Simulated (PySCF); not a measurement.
# CH3FO2Si: electronic structure in real space

For CH3FO2Si, the scripts below pull one bond apart with RHF, UHF and CASSCF, compute its lowest excited states and localise its valence orbitals.

The runs use PySCF 2.14.0; levels as typed in each script, gas phase, geometry from GFN2-xTB.

## (1) Starting geometry

SMILES `O=CO[SiH2]F`, 8 atoms, charge 0, spin multiplicity 1.

Bond lengths: O1–C2 1.192 Å, C2–O3 1.313 Å, C2–H6 1.104 Å, O3–Si4 1.655 Å, Si4–F5 1.596 Å, Si4–H7 1.447 Å, Si4–H8 1.448 Å. Angles: O1–C2–O3 125.4°, O1–C2–H6 123.9°, O3–C2–H6 110.6°, C2–O3–Si4 126.7°, O3–Si4–F5 98.7°, O3–Si4–H7 110.6°, O3–Si4–H8 110.6°, F5–Si4–H7 108.0°, F5–Si4–H8 108.0°, H7–Si4–H8 119.0°.

As a file:

```csv
atom,x (Å),y (Å),z (Å)
O1,-2.1911,-0.5464,0.0000
C2,-1.6357,0.5087,-0.0001
O3,-0.3344,0.6834,0.0000
Si4,0.8218,-0.5010,-0.0001
F5,2.1196,0.4284,0.0002
H6,-2.1588,1.4804,0.0002
H7,0.7988,-1.2345,-1.2470
H8,0.7969,-1.2358,1.2468
```

## (2) Stretching a bond (cc-pvdz)

input.py reads:

```python
import numpy as np
from pyscf import gto, scf, mcscf

mol = gto.M(atom='''
O     -2.19113    -0.54642     0.00003
C     -1.63574     0.50866    -0.00006
O     -0.33444     0.68335    -0.00003
Si     0.82184    -0.50095    -0.00011
F      2.11960     0.42843     0.00022
H     -2.15881     1.48036     0.00022
H      0.79880    -1.23450    -1.24699
H      0.79686    -1.23584     1.24682
''', basis='cc-pvdz', charge=0, spin=0, verbose=4)
# stretch the bond between atoms 1 and 2, from long to short, fragments rigid
a, b, move = 0, 1, [1, 2, 3, 4, 5, 6, 7]
xyz = mol.atom_coords(unit='Angstrom')
u = xyz[b] - xyz[a]
r0 = np.linalg.norm(u)
rows, last, dm_u = [], None, None
for r in [3.5, 2.75, 2.25, 1.94, 1.69, 1.5, 1.37, 1.25, 1.15]:
    new = xyz.copy()
    new[move] += u / r0 * (r - r0)
    m = mol.set_geom_(new, unit='Angstrom', inplace=False)
    rhf = scf.RHF(m).density_fit(auxbasis='def2-universal-jkfit').run()
    uhf = scf.UHF(m).density_fit(auxbasis='def2-universal-jkfit').newton()
    if dm_u is None:
        c = rhf.mo_coeff
        h = m.nelectron // 2 - 1
        ca, cb = c.copy(), c.copy()
        ca[:, h], cb[:, h] = (c[:, h] + c[:, h + 1]) / 2**.5, (c[:, h] - c[:, h + 1]) / 2**.5
        dm_u = np.array([x[:, :h + 1] @ x[:, :h + 1].T for x in (ca, cb)])
    uhf.kernel(dm0=dm_u)
    for _ in range(3):
        c, _, stable, _ = uhf.stability(return_status=True)
        if stable:
            break
        uhf.kernel(c, uhf.mo_occ)
    dm_u = uhf.make_rdm1()
    mc = mcscf.CASSCF(rhf, 4, 4)
    mc.natorb = True
    mc.fix_spin_(ss=0)
    guess = mcscf.addons.make_natural_orbitals(uhf)[1] if last is None else mcscf.project_init_guess(mc, last.mo_coeff, last.mol)
    mc.kernel(guess)
    last = mc
    act = slice(mc.ncore, mc.ncore + mc.ncas)
    print('r %.3f  RHF %.6f  UHF %.6f  <S^2> %.3f  CASSCF %.6f  occupations' % (r, rhf.e_tot, uhf.e_tot, uhf.spin_square()[0], mc.e_tot), mc.mo_occ[act].round(4))
    rows.append((new, rhf.e_tot, uhf.e_tot, uhf.spin_square()[0], mc.e_tot, mc.mo_occ[act], mc.mo_coeff[:, act], dm_u[0] - dm_u[1], rhf.converged and uhf.converged and mc.converged))
    np.savez('result.npz', **{k: [row[i] for row in rows] for i, k in enumerate('xyz rhf uhf s2 cas occ c spin ok'.split())})
```

Command:

```bash
$ OMP_NUM_THREADS=1 python input.py
```

Log:

```text
[ENV] PYSCF_TMPDIR <dir>
[ENV] PYSCF_MAX_MEMORY 1375
[INPUT] verbose = 4
[INPUT] num. atoms = 8
[INPUT] num. electrons = 48
[INPUT] charge = 0
[INPUT] spin (= nelec alpha-beta = 2S) = 0
[INPUT] symmetry False subgroup None
[INPUT] Mole.unit = angstrom
[INPUT] Symbol           X                Y                Z      unit          X                Y                Z       unit  Magmom
[INPUT]  1 O     -2.191130000000  -0.546420000000   0.000030000000 AA   -4.140635603318  -1.032584148985   0.000056691784 Bohr   0.0
[INPUT]  2 C     -1.635740000000   0.508660000000  -0.000060000000 AA   -3.091100610996   0.961228090521  -0.000113383567 Bohr   0.0
[INPUT]  3 O     -0.334440000000   0.683350000000  -0.000030000000 AA   -0.632000005100   1.291344347222  -0.000056691784 Bohr   0.0
[INPUT]  4 Si     0.821840000000  -0.500950000000  -0.000110000000 AA    1.553052518213  -0.946658302101  -0.000207869874 Bohr   0.0
[INPUT]  5 F      2.119600000000   0.428430000000   0.000220000000 AA    4.005463493628   0.809615363547   0.000415739747 Bohr   0.0
[INPUT]  6 H     -2.158810000000   1.480360000000   0.000220000000 AA   -4.079559654972   2.797474965761   0.000415739747 Bohr   0.0
[INPUT]  7 H      0.798800000000  -1.234500000000  -1.246990000000 AA    1.509513228303  -2.332866900776  -2.356469580071 Bohr   0.0
[INPUT]  8 H      0.796860000000  -1.235840000000   1.246820000000 AA    1.505847159621  -2.335399133782   2.356148326630 Bohr   0.0

nuclear repulsion = 234.149207870725
number of shells = 34
number of NR pGTOs = 166
number of NR cGTOs = 89
basis = cc-pvdz
ecp = {}
New geometry
   1 O     -2.191130000000  -0.546420000000   0.000030000000 AA   -4.140635603318  -1.032584148985   0.000056691784 Bohr
   2 C     -0.560822710440   2.550691246276  -0.000234188509 AA   -1.059801327167   4.820107883788  -0.000442552144 Bohr
   3 O      0.740477289560   2.725381246276  -0.000204188509 AA    1.399299278729   5.150224140488  -0.000385860360 Bohr
   4 Si     1.896757289560   1.541081246276  -0.000284188509 AA    3.584351802041   2.912221491165  -0.000537038450 Bohr
   5 F      3.194517289560   2.470461246276   0.000045811491 AA    6.036762777457   4.668495156814   0.000086571171 Bohr
   6 H     -1.083892710440   3.522391246276   0.000045811491 AA   -2.048260371143   6.656354759027   0.000086571171 Bohr
   7 H      1.873717289560   0.807531246276  -1.247164188509 AA    3.540812512131   1.526012892491  -2.356798748648 Bohr
   8 H      1.871777289560   0.806191246276   1.246645811491 AA    3.537146443450   1.523480659484   2.355819158054 Bohr

******** <class 'pyscf.df.df_jk.DFRHF'> ********
method = DFRHF
initial guess = minao
damping factor = 0
level_shift factor = 0
DIIS = <class 'pyscf.scf.diis.CDIIS'>
diis_start_cycle = 1
diis_space = 8
diis_damp = 0
SCF conv_tol = 1e-09
SCF conv_tol_grad = None
SCF max_cycles = 50
direct_scf = False
Set gradient conv threshold to 3.16228e-05
Initial guess from minao.
******** <class 'pyscf.df.df.DF'> ********
auxbasis = def2-universal-jkfit
init E= -577.346140678658
[... the frontier-level lines of each cycle are left out ...]
cycle= 1 E= -576.083047661404  delta_E= 1.26  |g|= 1.48  |ddm|= 2.27
cycle= 2 E= -568.43644546064  delta_E= 7.65  |g|= 3.18  |ddm|=  7.9
cycle= 3 E= -576.560340632806  delta_E= -8.12  |g|= 1.03  |ddm|= 7.81
cycle= 4 E= -577.375099129826  delta_E= -0.815  |g|= 0.588  |ddm|= 1.79
cycle= 5 E= -577.455959041748  delta_E= -0.0809  |g|= 0.409  |ddm|= 0.477
cycle= 6 E= -577.488393222045  delta_E= -0.0324  |g|= 0.256  |ddm|= 0.285
cycle= 7 E= -577.499981563843  delta_E= -0.0116  |g|= 0.127  |ddm|= 0.152
cycle= 8 E= -577.503837586333  delta_E= -0.00386  |g|= 0.0483  |ddm|= 0.0968
cycle= 9 E= -577.504472024952  delta_E= -0.000634  |g|= 0.0117  |ddm|= 0.0482
cycle= 10 E= -577.504516610273  delta_E= -4.46e-05  |g|= 0.0015  |ddm|= 0.0181
cycle= 11 E= -577.504518414936  delta_E= -1.8e-06  |g|= 0.000662  |ddm|= 0.00343
cycle= 12 E= -577.504519100258  delta_E= -6.85e-07  |g|= 0.000605  |ddm|= 0.00134
cycle= 13 E= -577.504519797109  delta_E= -6.97e-07  |g|= 0.000597  |ddm|= 0.00118
cycle= 14 E= -577.504521204775  delta_E= -1.41e-06  |g|= 0.000589  |ddm|= 0.00238
cycle= 15 E= -577.504530971842  delta_E= -9.77e-06  |g|= 0.000534  |ddm|= 0.0175
cycle= 16 E= -577.504564311409  delta_E= -3.33e-05  |g|= 0.000785  |ddm|= 0.0885
cycle= 17 E= -577.504564567532  delta_E= -2.56e-07  |g|= 0.000723  |ddm|= 0.00103
cycle= 18 E= -577.504569137139  delta_E= -4.57e-06  |g|= 0.000554  |ddm|= 0.0249
cycle= 19 E= -577.504571816743  delta_E= -2.68e-06  |g|= 0.00032  |ddm|= 0.0308
cycle= 20 E= -577.504571985693  delta_E= -1.69e-07  |g|= 9.71e-05  |ddm|= 0.00655
cycle= 21 E= -577.504571999963  delta_E= -1.43e-08  |g|= 8.58e-05  |ddm|= 0.0026
cycle= 22 E= -577.504572002281  delta_E= -2.32e-09  |g|= 1.94e-05  |ddm|= 0.000194
cycle= 23 E= -577.504572002415  delta_E= -1.33e-10  |g|= 4.16e-06  |ddm|= 6.37e-05
Extra cycle  E= -577.504572002423  delta_E= -8.53e-12  |g|= 1.48e-06  |ddm|= 4.89e-06
converged SCF energy = -577.504572002423

******** <class 'pyscf.soscf.newton_ah.SecondOrderDFUHF'> ********
method = SecondOrderDFUHF
initial guess = minao
damping factor = 0
level_shift factor = 0
DIIS = <class 'pyscf.scf.diis.CDIIS'>
diis_start_cycle = 1
diis_space = 8
diis_damp = 0
SCF conv_tol = 1e-09
SCF conv_tol_grad = None
SCF max_cycles = 50
direct_scf = False
number electrons alpha = 24  beta = 24
******** <class 'pyscf.df.df_jk.DFUHF'> Newton solver flags ********
SCF tol = 1e-09
conv_tol_grad = None
max. SCF cycles = 50
direct_scf = False
max_cycle_inner = 12
max_stepsize = 0.05
ah_start_tol = 1e+09
ah_level_shift = 0
ah_conv_tol = 1e-12
ah_lindep = 1e-14
ah_start_cycle = 1
ah_max_cycle = 40
ah_grad_trust_region = 2.5
kf_interval = 4
kf_trust_region = 5
canonicalization = True
Set conv_tol_grad to 3.16228e-05
******** <class 'pyscf.df.df.DF'> ********
auxbasis = def2-universal-jkfit




Initial guess E= -574.957023036937  |g|= 1.40083
macro= 0  E= -576.545514844042  delta_E= -1.58849  |g|= 0.977131  3 KF 15 JK
macro= 1  E= -576.964168183865  delta_E= -0.418653  |g|= 0.538546  3 KF 16 JK
macro= 2  E= -577.408503475478  delta_E= -0.444335  |g|= 0.429105  3 KF 16 JK
macro= 3  E= -577.618973716809  delta_E= -0.21047  |g|= 0.0787028  4 KF 16 JK
macro= 4  E= -577.623827704361  delta_E= -0.00485399  |g|= 0.00078696  3 KF 12 JK
...
ah_grad_trust_region = 2.5
kf_interval = 4
kf_trust_region = 5
canonicalization = True
Set conv_tol_grad to 3.16228e-05
******** <class 'pyscf.df.df.DF'> ********
auxbasis = def2-universal-jkfit
Initial guess E= -577.82238719781  |g|= 0.0710594
macro= 0  E= -577.824700115165  delta_E= -0.00231292  |g|= 8.51172e-05  3 KF 11 JK
macro= 1  E= -577.824700115164  delta_E= 1.81899e-12  |g|= 8.67973e-06  1 KF 2 JK
Canonicalize SCF orbitals
macro X = 2  E=-577.824700115164  |g|= 8.67973e-06  total 5 KF 16 JK
converged SCF energy = -577.824700115164  <S^2> = 5.3642779e-10  2S+1 = 1
uhf_internal: lowest eigs of H = [0.21126228 0.39000254 0.52219183]
<class 'pyscf.soscf.newton_ah.SecondOrderDFUHF'> wavefunction is stable in the internal stability analysis

******** <class 'pyscf.mcscf.df.DFCASSCF'> ********
CAS (2e+2e, 4o), ncore = 22, nvir = 63
max_cycle_macro = 50
max_cycle_micro = 4
conv_tol = 1e-07
conv_tol_grad = None
orbital rotation max_stepsize = 0.02
orbital rotation threshold for CI restart = 0.01
augmented hessian ah_max_cycle = 30
augmented hessian ah_conv_tol = 1e-12
augmented hessian ah_linear dependence = 1e-14
augmented hessian ah_level shift = 1e-08
augmented hessian ah_start_tol = 2.5
augmented hessian ah_start_cycle = 3
augmented hessian ah_grad_trust_region = 3
kf_trust_region = 3
kf_interval = 4
ci_response_space = 4
ci_grad_trust_region = 3
with_dep4 0
natorb = True
canonicalization = True
sorting_mo_energy = False
ao2mo_level = 2
internal_rotation = False
******** <class 'pyscf.fci.addons.SpinPenaltyFCISolver'> ********
max. cycles = 50
conv_tol = 1e-08
davidson only = True
linear dependence = 1e-12
level shift = 0.001
max iter space = 12
nroots = 1
pspace_size = 400
spin = None
DFCASCI/DFCASSCF: density fitting for JK matrix and 2e integral transformation
CASCI E = -577.808075557826  S^2 = 0.0000000
Set conv_tol_grad to 0.000316228
macro iter   1 ( 15 JK    4 micro), CASSCF E = -577.884950308307  dE = -7.68747505e-02  S^2 = 0.0000000
               |grad[o]|= 1.24  |grad[c]|=0.0661  |ddm|= 0.05  |maxRot[o]|=0.0833
macro iter   2 ( 17 JK    4 micro), CASSCF E = -577.885654972709  dE = -7.04664403e-04  S^2 = 0.0000000
               |grad[o]|=0.0744  |grad[c]|=0.0012  |ddm|=0.00118  |maxRot[o]|=0.0652
macro iter   3 (  9 JK    2 micro), CASSCF E = -577.885655197189  dE = -2.24479550e-07  S^2 = 0.0000000
               |grad[o]|=0.00017  |grad[c]|=5.51e-05  |ddm|=7.31e-05  |maxRot[o]|=0.00224
macro iter   4 (  1 JK    1 micro), CASSCF E = -577.885655197224  dE = -3.49018592e-11  S^2 = 0.0000000
               |grad[o]|=2.73e-05  |grad[c]|=8.14e-06  |ddm|=3.99e-06  |maxRot[o]|=    0
1-step CASSCF converged in   4 macro ( 42 JK  11 micro) steps
CASSCF canonicalization
Natural occ [1.98376498 1.95569612 0.0442153  0.0163236 ]
Natural orbital (expansion on meta-Lowdin AOs) in CAS space
               #1        #2        #3        #4
0 O 1s          -0.00309  -0.00000  -0.00000  -0.00122
0 O 2s           0.14621  -0.00002   0.00002   0.37989
0 O 3s          -0.06239  -0.00000   0.00001   0.11181
0 O 2px          0.38676  -0.00006  -0.00005   0.21416
0 O 2py          0.70033   0.00005   0.00003   0.39092
0 O 2pz          0.00002  -0.82430  -0.54277  -0.00001
0 O 3px         -0.01972   0.00000   0.00002  -0.13380
0 O 3py         -0.03715  -0.00000  -0.00002  -0.23033
0 O 3pz          0.00001   0.01178   0.25328  -0.00003
0 O 3dxy         0.05019  -0.00000   0.00000   0.01764
0 O 3dyz        -0.00001  -0.03707   0.00165   0.00001
0 O 3dz^2       -0.03208   0.00000  -0.00001   0.00691
0 O 3dxz        -0.00000  -0.02035  -0.00145   0.00001
0 O 3dx2-y2     -0.03159  -0.00000  -0.00000  -0.00858
1 C 1s          -0.00403   0.00000  -0.00000   0.00004
1 C 2s           0.26875   0.00009  -0.00011  -0.51338
1 C 3s          -0.06476  -0.00000   0.00001   0.08618
1 C 2px         -0.18641  -0.00007   0.00008   0.19189
1 C 2py         -0.43287  -0.00000  -0.00001   0.45916
1 C 2pz          0.00005  -0.54458   0.75640  -0.00009
1 C 3px          0.06070   0.00000  -0.00000  -0.09909
1 C 3py          0.09594   0.00000   0.00001  -0.14557
1 C 3pz         -0.00001   0.02505  -0.00857  -0.00001
1 C 3dxy         0.03340   0.00001  -0.00001  -0.05031
1 C 3dyz        -0.00001   0.04855  -0.09565   0.00002
1 C 3dz^2       -0.01259  -0.00000  -0.00001   0.00953
1 C 3dxz        -0.00000   0.02873  -0.05695   0.00000
1 C 3dx2-y2     -0.02814   0.00000  -0.00000   0.04084
2 O 1s          -0.00004  -0.00000  -0.00000  -0.00007
2 O 2s          -0.00270   0.00000  -0.00000   0.00794
2 O 3s           0.01051   0.00000  -0.00000  -0.00655
2 O 2px          0.04955  -0.00001  -0.00002  -0.05329
2 O 2py          0.07404  -0.00000   0.00001  -0.07754
2 O 2pz         -0.00001   0.12658  -0.22190   0.00002
2 O 3px         -0.00164  -0.00000  -0.00000  -0.00537
2 O 3py          0.02633   0.00000  -0.00000  -0.03447
2 O 3pz         -0.00000   0.03061  -0.06294   0.00001
2 O 3dxy        -0.00305  -0.00000   0.00000   0.00647
2 O 3dyz        -0.00000  -0.00045   0.00078   0.00000
2 O 3dz^2        0.00351  -0.00000   0.00000  -0.00412
2 O 3dxz        -0.00000   0.00327   0.00212   0.00000
2 O 3dx2-y2     -0.00028   0.00000  -0.00000   0.00800
3 Si 1s         -0.00003  -0.00000   0.00000   0.00002
3 Si 2s          0.00023   0.00000  -0.00000  -0.00016
3 Si 3s         -0.01092   0.00001  -0.00000   0.01453
3 Si 4s         -0.01270   0.00000   0.00000   0.02983
3 Si 2px         0.00006   0.00000  -0.00000   0.00005
3 Si 2py         0.00001   0.00000   0.00000  -0.00006
3 Si 2pz        -0.00000   0.00014  -0.00006  -0.00000
3 Si 3px         0.02576   0.00000  -0.00001  -0.03335
3 Si 3py         0.01497  -0.00001  -0.00000  -0.01685
3 Si 3pz         0.00001   0.02422  -0.03093  -0.00001
3 Si 4px         0.01561  -0.00000   0.00000  -0.03587
3 Si 4py         0.01002  -0.00000   0.00001  -0.01896
3 Si 4pz        -0.00000   0.00585  -0.00938   0.00000
3 Si 3dxy        0.00072   0.00000   0.00000  -0.00548
3 Si 3dyz        0.00000   0.01033  -0.01514  -0.00000
3 Si 3dz^2       0.00449  -0.00000   0.00000  -0.00518
3 Si 3dxz        0.00000  -0.01053   0.01400  -0.00001
3 Si 3dx2-y2    -0.01636  -0.00000   0.00000   0.02150
4 F 1s          -0.00000   0.00000  -0.00000   0.00000
4 F 2s          -0.00801  -0.00000   0.00001   0.00969
4 F 3s          -0.00607   0.00000   0.00000   0.01126
4 F 2px          0.00412   0.00001  -0.00001  -0.00522
4 F 2py          0.00233   0.00001  -0.00001  -0.00250
4 F 2pz          0.00000  -0.00838   0.01108  -0.00000
4 F 3px          0.00016   0.00000  -0.00000   0.00052
4 F 3py          0.00250   0.00000  -0.00000  -0.00469
4 F 3pz          0.00000  -0.00287   0.00332  -0.00000
4 F 3dxy        -0.00060   0.00000   0.00000   0.00074
4 F 3dyz        -0.00000   0.00057  -0.00083   0.00000
4 F 3dz^2        0.00030   0.00000  -0.00000  -0.00047
4 F 3dxz        -0.00000  -0.00010   0.00011   0.00000
4 F 3dx2-y2      0.00015   0.00000  -0.00000  -0.00019
5 H 1s          -0.06171   0.00001   0.00003   0.05561
5 H 2s          -0.00615   0.00000  -0.00000   0.00982
5 H 2px          0.01097   0.00000  -0.00001  -0.01204
5 H 2py          0.00682  -0.00000  -0.00000  -0.01882
5 H 2pz         -0.00000  -0.00090  -0.01382   0.00000
6 H 1s           0.00708   0.01076  -0.02631  -0.00953
6 H 2s           0.00047   0.00712  -0.01009   0.00170
6 H 2px         -0.00208   0.00089  -0.00222   0.00412
6 H 2py         -0.00017   0.00062  -0.00084   0.00016
6 H 2pz          0.00224   0.00231  -0.00424  -0.00383
7 H 1s           0.00708  -0.01075   0.02631  -0.00954
7 H 2s           0.00046  -0.00713   0.01011   0.00172
7 H 2px         -0.00207  -0.00089   0.00223   0.00409
7 H 2py         -0.00016  -0.00062   0.00084   0.00015
7 H 2pz         -0.00225   0.00230  -0.00423   0.00384
<CAS-nat-orb|mo-hf>  23     11       0.45605278
<CAS-nat-orb|mo-hf>  23     12      -0.41707243
<CAS-nat-orb|mo-hf>  23     16       0.60722310
<CAS-nat-orb|mo-hf>  24     19       0.48150102
<CAS-nat-orb|mo-hf>  24     22      -0.65690270
<CAS-nat-orb|mo-hf>  24     23       0.50790947
<CAS-nat-orb|mo-hf>  25     27       0.86050878
<CAS-nat-orb|mo-hf>  26     46       0.44223771
CASSCF energy = -577.885655197224
CASCI E = -577.885655197224  E(CI) = -7.07248293389910  S^2 = 0.0000000
r 1.150  RHF -577.824700  UHF -577.824700  <S^2> 0.000  CASSCF -577.885655  occupations [1.9838 1.9557 0.0442 0.0163]
```

Wall time 5.5 min (1 thread of Arm Neoverse V2, shared host); peak memory 0.23 GiB.

## (3) What the saved matrices give

Energies in eV, each from its own lowest point:

```csv
O1–C2 (Å),RHF,UHF,CASSCF,⟨S²⟩ (UHF),unpaired electrons (CASSCF)
3.50,8.71,5.46,7.48,2.01,3.98
2.75,8.39,5.43,7.36,1.99,3.69
2.25,7.65,5.34,6.78,1.86,2.29
1.94,6.55,5.04,5.48,1.55,0.75
1.69,4.78,4.04,3.61,1.01,0.24
1.50,2.70,2.51,1.86,0.61,0.10
1.37,1.19,1.19,0.70,0.00,0.06
1.25,0.16,0.16,0.00,0.00,0.03
1.15,0.00,0.00,0.11,0.00,0.02
```

(Part 1 of 3 ends here.)
